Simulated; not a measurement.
# Na3Bi: the cost of one run

Program: an electronic-structure code. Level of theory: DFT PBE, scalar-relativistic, plane waves, PAW. These are calculated values, not measurements.

## Step 1: The starting structure

The structure is cubic, space group Im-3m (No. 229). The conventional cell has a = 6.508 Å, b = 6.508 Å, c = 6.508 Å, α = 90.00°, β = 90.00°, γ = 90.00°. Na (site symmetry 4/mmm) is surrounded by 4 Na at 3.25 Å and 2 Bi at 3.25 Å. Bi (site symmetry m-3m) is surrounded by 6 Na at 3.25 Å.

Structure file:

```
CELL_PARAMETERS angstrom
-3.25383 3.25383 3.25383
3.25383 -3.25383 3.25383
3.25383 3.25383 -3.25383
ATOMIC_POSITIONS crystal
Na 0.00000 0.50000 0.50000
Na 0.50000 0.00000 0.50000
Na 0.50000 0.50000 0.00000
Bi 0.00000 0.00000 0.00000
```

A structure generator made this guess: random cell by space group and Wyckoff sites (Im-3m, No. 229). The dimensions are guesses.

## Step 2: The guess as it stands, on a coarse mesh

File input.yaml:

```yaml
crystal:
  lattice:
    - [-3.25382589, 3.25382589, 3.25382589]
    - [3.25382589, -3.25382589, 3.25382589]
    - [3.25382589, 3.25382589, -3.25382589]
  atoms:
    - { symbol: Na, position: [0.0, 0.5, 0.5] }
    - { symbol: Na, position: [0.5, 0.0, 0.5] }
    - { symbol: Na, position: [0.5, 0.5, 0.0] }
    - { symbol: Bi, position: [0.0, 0.0, 0.0] }
basis:
  ecutwfc: 420
kpoints:
  mp_grid: { grid: [4, 4, 4] }
hamiltonian:
  xc: pbe
scf:
  occupations: { method: gaussian, width: 0.1 }
  lower_state_search: "off"
output:
  forces: true
  stress: true
  eigenvalues: true
```

Started as:

```bash
dft run input.yaml --threads 1 --pin off --max-ram 2048MiB --backend cpu --events-out ev --progress --plain --runs-dir out
```

Q: Estimate wall time and peak memory on 1 thread of Arm Neoverse V1, shared host.

About 1.9 s, with a peak of 0.34 GiB.
